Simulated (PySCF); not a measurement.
# TaI: from the state search to spectroscopic constants, part 2 of 2

PySCF 2.14.0; Ta def2-TZVPP with ECP60, I def2-TZVPP with ECP28; scalar-relativistic core potentials. The steps go on from the part before.

## 8. BHandHLYP (global hybrid GGA)

The SCF at the reference distance, 2.663 Å, printed:

```text
[... 13 set-up lines left out, the same as in an earlier log ...]
max_memory 4200 MB (current use 945 MB)
[... 3 set-up lines left out, the same as in an earlier log ...]
XC functionals = BHANDHLYP
    A. D. Becke.,  J. Chem. Phys. 98, 1372 (1993)
    Defined through Gaussian implementation.
[... 2 set-up lines left out, the same as in an earlier log ...]
init E= -354.467575730187
cycle= 1 E= -354.469382766579  delta_E= -0.00181  |g|= 0.0232  |ddm|= 0.119
cycle= 2 E= -354.469524030423  delta_E= -0.000141  |g|= 0.0238  |ddm|= 0.0577
cycle= 3 E= -354.469840695612  delta_E= -0.000317  |g|= 0.00464  |ddm|= 0.0304
cycle= 4 E= -354.469898019244  delta_E= -5.73e-05  |g|= 0.00281  |ddm|= 0.0125
cycle= 5 E= -354.469942927543  delta_E= -4.49e-05  |g|= 0.00185  |ddm|= 0.0137
cycle= 6 E= -354.469986207817  delta_E= -4.33e-05  |g|= 0.0012  |ddm|= 0.0189
cycle= 7 E= -354.47000483615  delta_E= -1.86e-05  |g|= 0.000694  |ddm|= 0.0135
cycle= 8 E= -354.4700127119  delta_E= -7.88e-06  |g|= 0.000318  |ddm|= 0.0111
cycle= 9 E= -354.470013728667  delta_E= -1.02e-06  |g|= 0.000108  |ddm|= 0.00343
cycle= 10 E= -354.470013864369  delta_E= -1.36e-07  |g|= 5.34e-05  |ddm|= 0.00123
cycle= 11 E= -354.47001388526  delta_E= -2.09e-08  |g|= 2.13e-05  |ddm|= 0.000478
cycle= 12 E= -354.470013888253  delta_E= -2.99e-09  |g|= 7.95e-06  |ddm|= 0.000197
cycle= 13 E= -354.470013888458  delta_E= -2.04e-10  |g|= 1.47e-06  |ddm|= 6.92e-05
Extra cycle  E= -354.470013888463  delta_E= -5.34e-12  |g|= 1.14e-06  |ddm|= 4.43e-06
converged SCF energy = -354.470013888463  <S^2> = 6.0051964  2S+1 = 5.0020781
```

Re = 2.697 Å, ωe = 181.5 cm⁻¹, ωexe = 0.353 cm⁻¹, αe = 7.95e-05 cm⁻¹, Be = 0.03108 cm⁻¹, De = 2.61 eV, μ = -3.45 D. 2.1 min of CPU time for 8 points, integrals apart.

## 9. PBEsol (GGA)

The SCF at the reference distance, 2.663 Å, printed:

```text
[... 17 set-up lines left out, the same as in an earlier log ...]
XC functionals = PBEsol
    J. P. Perdew, A. Ruzsinszky, G. I. Csonka, O. A. Vydrov, G. E. Scuseria, L. A. Constantin, X. Zhou, and K. Burke.,  Phys. Rev. Lett. 100, 136406 (2008)
    J. P. Perdew, A. Ruzsinszky, G. I. Csonka, O. A. Vydrov, G. E. Scuseria, L. A. Constantin, X. Zhou, and K. Burke.,  Phys. Rev. Lett. 100, 136406 (2008)
[... 2 set-up lines left out, the same as in an earlier log ...]
init E= -354.259761098294
cycle= 1 E= -354.261619368286  delta_E= -0.00186  |g|= 0.0555  |ddm|= 0.192
cycle= 2 E= -354.252466828097  delta_E= 0.00915  |g|= 0.126  |ddm|= 0.23
cycle= 3 E= -354.263026204585  delta_E= -0.0106  |g|= 0.0217  |ddm|= 0.187
cycle= 4 E= -354.263288445221  delta_E= -0.000262  |g|= 0.00311  |ddm|= 0.0296
cycle= 5 E= -354.263292937489  delta_E= -4.49e-06  |g|= 0.00109  |ddm|= 0.00484
cycle= 6 E= -354.263293315365  delta_E= -3.78e-07  |g|= 0.000414  |ddm|= 0.00149
cycle= 7 E= -354.263293453405  delta_E= -1.38e-07  |g|= 6.81e-05  |ddm|= 0.000688
cycle= 8 E= -354.263293455391  delta_E= -1.99e-09  |g|= 2.15e-05  |ddm|= 0.000131
cycle= 9 E= -354.26329345565  delta_E= -2.59e-10  |g|= 4.92e-06  |ddm|= 3.17e-05
Extra cycle  E= -354.263293455638  delta_E= 1.23e-11  |g|= 6.5e-06  |ddm|= 1.81e-05
converged SCF energy = -354.263293455638  <S^2> = 6.0187225  2S+1 = 5.0074834
```

Re = 2.621 Å, ωe = 198.5 cm⁻¹, ωexe = 0.374 cm⁻¹, αe = 8.19e-05 cm⁻¹, Be = 0.03289 cm⁻¹, De = 3.70 eV, μ = -2.35 D.

## 10. r²SCANh (hybrid meta-GGA)

Log of the SCF at 2.663 Å:

```text
[... 17 set-up lines left out, the same as in an earlier log ...]
XC functionals = HYB_MGGA_XC_R2SCANH
    M. Bursch, H. Neugebauer, S. Ehlert, and S. Grimme.,  J. Chem. Phys. 156, 134105 (2022)
[... 2 set-up lines left out, the same as in an earlier log ...]
init E= -354.755733259234
cycle= 1 E= -354.7564720625  delta_E= -0.000739  |g|= 0.00705  |ddm|= 0.113
cycle= 2 E= -354.756500490012  delta_E= -2.84e-05  |g|= 0.0066  |ddm|= 0.0211
cycle= 3 E= -354.756518030198  delta_E= -1.75e-05  |g|= 0.0024  |ddm|= 0.00918
cycle= 4 E= -354.756522803089  delta_E= -4.77e-06  |g|= 0.00112  |ddm|= 0.00446
cycle= 5 E= -354.756526225589  delta_E= -3.42e-06  |g|= 0.000592  |ddm|= 0.00552
cycle= 6 E= -354.756526990144  delta_E= -7.65e-07  |g|= 0.000156  |ddm|= 0.00264
cycle= 7 E= -354.756527074334  delta_E= -8.42e-08  |g|= 7.84e-05  |ddm|= 0.00112
cycle= 8 E= -354.756527082113  delta_E= -7.78e-09  |g|= 3.54e-05  |ddm|= 0.000285
cycle= 9 E= -354.756527083998  delta_E= -1.89e-09  |g|= 1.55e-05  |ddm|= 0.000167
cycle= 10 E= -354.756527084134  delta_E= -1.36e-10  |g|= 1.83e-06  |ddm|= 2.91e-05
Extra cycle  E= -354.756527084139  delta_E= -4.66e-12  |g|= 1.29e-06  |ddm|= 5.87e-06
converged SCF energy = -354.756527084139  <S^2> = 6.0156756  2S+1 = 5.0062663
```

Re = 2.660 Å, ωe = 190.4 cm⁻¹, ωexe = 0.353 cm⁻¹, αe = 7.94e-05 cm⁻¹, Be = 0.03194 cm⁻¹, De = 3.45 eV, μ = -3.11 D.

## 11. M06-L

Output of the SCF at 2.663 Å:

```text
[... 17 set-up lines left out, the same as in an earlier log ...]
XC functionals = M06L
    Y. Zhao and D. G. Truhlar.,  J. Chem. Phys. 125, 194101 (2006)
    Y. Zhao and D. G. Truhlar.,  J. Chem. Phys. 125, 194101 (2006)
    Y. Zhao and D. G. Truhlar.,  Theor. Chem. Acc. 120, 215 (2008)
[... 2 set-up lines left out, the same as in an earlier log ...]
init E= -354.803476270945
cycle= 1 E= -354.804604854829  delta_E= -0.00113  |g|= 0.0778  |ddm|= 0.336
cycle= 2 E= -354.789428958127  delta_E= 0.0152  |g|= 0.17  |ddm|= 0.362
cycle= 3 E= -354.81057371163  delta_E= -0.0211  |g|= 0.0267  |ddm|= 0.245
cycle= 4 E= -354.81109800844  delta_E= -0.000524  |g|= 0.0134  |ddm|= 0.0862
cycle= 5 E= -354.809979896737  delta_E= 0.00112  |g|= 0.0333  |ddm|= 0.222
cycle= 6 E= -354.811240140967  delta_E= -0.00126  |g|= 0.015  |ddm|= 0.0672
cycle= 7 E= -354.81156473393  delta_E= -0.000325  |g|= 0.00346  |ddm|= 0.0633
cycle= 8 E= -354.811583427138  delta_E= -1.87e-05  |g|= 0.00233  |ddm|= 0.0298
cycle= 9 E= -354.811588434445  delta_E= -5.01e-06  |g|= 0.00087  |ddm|= 0.0195
cycle= 10 E= -354.811587770504  delta_E= 6.64e-07  |g|= 0.00103  |ddm|= 0.0084
cycle= 11 E= -354.811589152714  delta_E= -1.38e-06  |g|= 0.000302  |ddm|= 0.00542
cycle= 12 E= -354.811589180016  delta_E= -2.73e-08  |g|= 0.000232  |ddm|= 0.000807
cycle= 13 E= -354.811589242292  delta_E= -6.23e-08  |g|= 0.000122  |ddm|= 0.00193
cycle= 14 E= -354.811589262669  delta_E= -2.04e-08  |g|= 1.62e-05  |ddm|= 0.000478
cycle= 15 E= -354.811589262573  delta_E= 9.63e-11  |g|= 1.68e-05  |ddm|= 6.26e-05
Extra cycle  E= -354.811589256878  delta_E= 5.69e-09  |g|= 6.6e-05  |ddm|= 0.000391
converged SCF energy = -354.811589256878  <S^2> = 6.0141897  2S+1 = 5.0056726
```

Re = 2.663 Å, ωe = 188.6 cm⁻¹, ωexe = 0.372 cm⁻¹, αe = 8.15e-05 cm⁻¹, Be = 0.03186 cm⁻¹, De = 2.80 eV, μ = -2.71 D. 1.7 min of CPU time for 12 points, integrals apart.

## 12. CAM-B3LYP

Output of the SCF at 2.663 Å:

```text
[... 17 set-up lines left out, the same as in an earlier log ...]
XC functionals = CAMB3LYP
    T. Yanai, D. P. Tew, and N. C. Handy.,  Chem. Phys. Lett. 393, 51 (2004)
[... 2 set-up lines left out, the same as in an earlier log ...]
init E= -354.57517938657
cycle= 1 E= -354.576508111812  delta_E= -0.00133  |g|= 0.0137  |ddm|= 0.137
cycle= 2 E= -354.57662258921  delta_E= -0.000114  |g|= 0.0147  |ddm|= 0.0399
cycle= 3 E= -354.576755575619  delta_E= -0.000133  |g|= 0.00311  |ddm|= 0.0181
cycle= 4 E= -354.576795587724  delta_E= -4e-05  |g|= 0.00217  |ddm|= 0.0128
cycle= 5 E= -354.576816855209  delta_E= -2.13e-05  |g|= 0.00131  |ddm|= 0.00968
cycle= 6 E= -354.576833748502  delta_E= -1.69e-05  |g|= 0.000851  |ddm|= 0.0109
cycle= 7 E= -354.576843270456  delta_E= -9.52e-06  |g|= 0.000572  |ddm|= 0.00852
cycle= 8 E= -354.576849731203  delta_E= -6.46e-06  |g|= 0.00032  |ddm|= 0.00925
cycle= 9 E= -354.576851086239  delta_E= -1.36e-06  |g|= 0.000159  |ddm|= 0.00358
cycle= 10 E= -354.57685155356  delta_E= -4.67e-07  |g|= 6e-05  |ddm|= 0.00274
cycle= 11 E= -354.576851598025  delta_E= -4.45e-08  |g|= 1.94e-05  |ddm|= 0.00081
cycle= 12 E= -354.57685160011  delta_E= -2.09e-09  |g|= 9.57e-06  |ddm|= 0.000145
cycle= 13 E= -354.576851600441  delta_E= -3.31e-10  |g|= 2.03e-06  |ddm|= 6.38e-05
Extra cycle  E= -354.576851600453  delta_E= -1.18e-11  |g|= 1.19e-06  |ddm|= 6.84e-06
converged SCF energy = -354.576851600453  <S^2> = 6.005462  2S+1 = 5.0021843
```

Re = 2.676 Å, ωe = 186.3 cm⁻¹, ωexe = 0.351 cm⁻¹, αe = 7.93e-05 cm⁻¹, Be = 0.03156 cm⁻¹, De = 2.72 eV, μ = -3.14 D. 3.7 min of CPU time for 10 points, integrals apart.

## 13. ROHF

The SCF at the reference distance, 2.663 Å, printed:

```text
******** <class 'pyscf.scf.hf_symm.SymAdaptedROHF'> ********
method = SymAdaptedROHF
[... 11 set-up lines left out, the same as in an earlier log ...]
max_memory 4200 MB (current use 1027 MB)
num. doubly occ = 17  num. singly occ = 4
Overwritten attributes  get_occ get_hcore get_k get_j get_jk  of <class 'pyscf.scf.hf_symm.SymAdaptedROHF'>
<class 'pyscf.scf.hf_symm.SymAdaptedROHF'> does not have attributes  refdm
[... 1 set-up line left out, the same as in an earlier log ...]
init E= -353.025814319291
cycle= 1 E= -353.034585212524  delta_E= -0.00877  |g|= 0.0633  |ddm|= 0.39
cycle= 2 E= -353.036587807295  delta_E= -0.002  |g|= 0.0415  |ddm|= 0.139
cycle= 3 E= -353.037367124005  delta_E= -0.000779  |g|= 0.0154  |ddm|= 0.0564
cycle= 4 E= -353.037725446076  delta_E= -0.000358  |g|= 0.00696  |ddm|= 0.041
cycle= 5 E= -353.037856453874  delta_E= -0.000131  |g|= 0.00503  |ddm|= 0.0211
cycle= 6 E= -353.0380544146  delta_E= -0.000198  |g|= 0.00265  |ddm|= 0.0447
cycle= 7 E= -353.038128016789  delta_E= -7.36e-05  |g|= 0.00146  |ddm|= 0.0295
cycle= 8 E= -353.038150553834  delta_E= -2.25e-05  |g|= 0.000711  |ddm|= 0.0199
cycle= 9 E= -353.038153774782  delta_E= -3.22e-06  |g|= 0.000195  |ddm|= 0.00731
cycle= 10 E= -353.038154017052  delta_E= -2.42e-07  |g|= 0.000101  |ddm|= 0.00203
cycle= 11 E= -353.038154062499  delta_E= -4.54e-08  |g|= 4.74e-05  |ddm|= 0.000591
cycle= 12 E= -353.038154075884  delta_E= -1.34e-08  |g|= 1.68e-05  |ddm|= 0.000346
cycle= 13 E= -353.038154077447  delta_E= -1.56e-09  |g|= 4e-06  |ddm|= 0.00015
cycle= 14 E= -353.038154077476  delta_E= -2.97e-11  |g|= 1.41e-06  |ddm|= 2.74e-05
Extra cycle  E= -353.038154077477  delta_E= -1.14e-12  |g|= 8.25e-07  |ddm|= 3.55e-06
converged SCF energy = -353.038154077477
```

Re = 2.781 Å, ωe = 167.9 cm⁻¹, ωexe = 0.302 cm⁻¹, αe = 7.26e-05 cm⁻¹, Be = 0.02922 cm⁻¹, De = 2.76 eV, μ = -3.92 D. 88 s of CPU time for 12 points, integrals apart.

## 14. Correlated methods on the Hartree–Fock reference

Reference: ROHF; core orbitals frozen: 4.

Correlation energy (eV) along the bond:

```tsv
R (Å)	MP2	SCS-MP2
2.290	-21.989	-19.277
2.397	-21.731	-19.072
2.503	-21.505	-18.894
2.583	-21.357	-18.778
2.663	-21.224	-18.676
2.743	-21.108	-18.586
2.849	-20.974	-18.483
2.983	-20.837	-18.380
3.142	-20.710	-18.284
3.355	-20.588	-18.193
```

ROHF-MP2: Re = 2.622 Å, ωe = 200.7 cm⁻¹, ωexe = 0.373 cm⁻¹, αe = 8.09e-05 cm⁻¹, Be = 0.03288 cm⁻¹, De = 3.06 eV.

ROHF-SCS-MP2: Re = 2.656 Å, ωe = 191.6 cm⁻¹, ωexe = 0.356 cm⁻¹, αe = 7.98e-05 cm⁻¹, Be = 0.03203 cm⁻¹, De = 2.62 eV.

## 15. All curves

Energy (eV) from each level's lowest point:

```tsv
R (Å)	ROHF	ROHF-MP2	ROHF-SCS-MP2	PBE	PBEsol	r²SCAN	M06-L	r²SCANh	PBE0	BHandHLYP	CAM-B3LYP
2.290	1.784	0.963	1.126	1.074	0.939	1.139	1.148	1.139	1.096	n/a	1.212
2.397	0.937	0.374	0.484	0.454	0.364	0.494	0.501	0.494	0.466	0.606	0.543
2.503	0.420	0.083	0.145	0.131	0.080	0.151	0.155	0.151	0.135	0.214	0.179
2.583	0.188	0.000	0.029	0.024	0.000	0.033	0.035	0.032	0.025	0.062	0.046
2.663	0.056	0.000	0.000	0.000	0.001	0.000	0.000	0.000	0.000	0.000	0.000
2.743	0.000	0.060	0.034	0.037	0.060	0.030	0.028	0.031	0.037	0.004	0.019
2.849	0.011	0.205	0.147	0.152	0.202	0.139	0.133	0.140	0.155	0.082	0.114
2.983	0.118	0.449	0.358	0.362	0.440	0.345	0.333	0.348	0.370	n/a	0.306
3.142	0.329	0.786	0.664	0.660	0.767	0.643	0.620	0.648	0.680	n/a	n/a
3.355	0.672	1.253	1.099	1.076	1.213	1.063	1.003	1.074	1.116	n/a	n/a
```

The whole job (state search and all levels along the bond) took 13 min on 2 threads of Arm Neoverse V1 (shared host), peak memory 3.5 GiB.

## 16. What came out

What follows sums up all 2 parts.

Lowest PBE0 solution found, without spin–orbit coupling: quintet, unpaired electrons σ ↑, π ↑, δ ↑↑. State 2 has its PBE0 minimum 0.08 eV higher. State 3 has its PBE0 minimum 0.24 eV higher, as a spin-mixed determinant (⟨S²⟩ = 2.55), so this is no gap between pure states. State 4 has its PBE0 minimum 0.41 eV higher. The other levels ran on the lowest alone.

```tsv
level	Re (Å)	ωe (cm⁻¹)	De (eV)	μ (D)
ROHF	2.781	167.9	2.76	-3.92
ROHF-MP2	2.622	200.7	3.06	n/a
ROHF-SCS-MP2	2.656	191.6	2.62	n/a
PBE	2.650	190.5	3.38	-2.46
PBEsol	2.621	198.5	3.70	-2.35
r²SCAN	2.660	189.9	3.53	-2.95
M06-L	2.663	188.6	2.80	-2.71
r²SCANh	2.660	190.4	3.45	-3.11
PBE0	2.651	192.5	3.30	-3.01
BHandHLYP	2.697	181.5	2.61	-3.45
CAM-B3LYP	2.676	186.3	2.72	-3.14
```

De is counted to Ta + I in their ground configurations. A positive dipole means Ta(−)I(+).

Time per point (s) on 2 threads of Arm Neoverse V1, shared host (CPU time, shared integrals of 1.2 s apart; correlated levels include their reference); the times are rough: ROHF 7.4, ROHF-MP2 11, ROHF-SCS-MP2 11, PBE 2.4, PBEsol 1.5, r²SCAN 7.6, M06-L 8.6, r²SCANh 20, PBE0 11, BHandHLYP 15, CAM-B3LYP 22.

What this shows: Bond lengths run from 2.621 Å (PBEsol) to 2.781 Å (ROHF). Among the levels with a De in the table, it runs from 2.61 eV (BHandHLYP) to 3.70 eV (PBEsol).

Correlated steps freeze 4 core orbitals. Spin–orbit coupling is left out, which matters for elements this heavy, above all for dissociation energies. With d or f electrons several states lie close, and the lowest PBE0 determinant need not be the measured ground state. At some levels the lowest empty orbital lies below the highest filled one (the two can be of opposite spin). With spin–orbit coupling the term label itself may not hold.
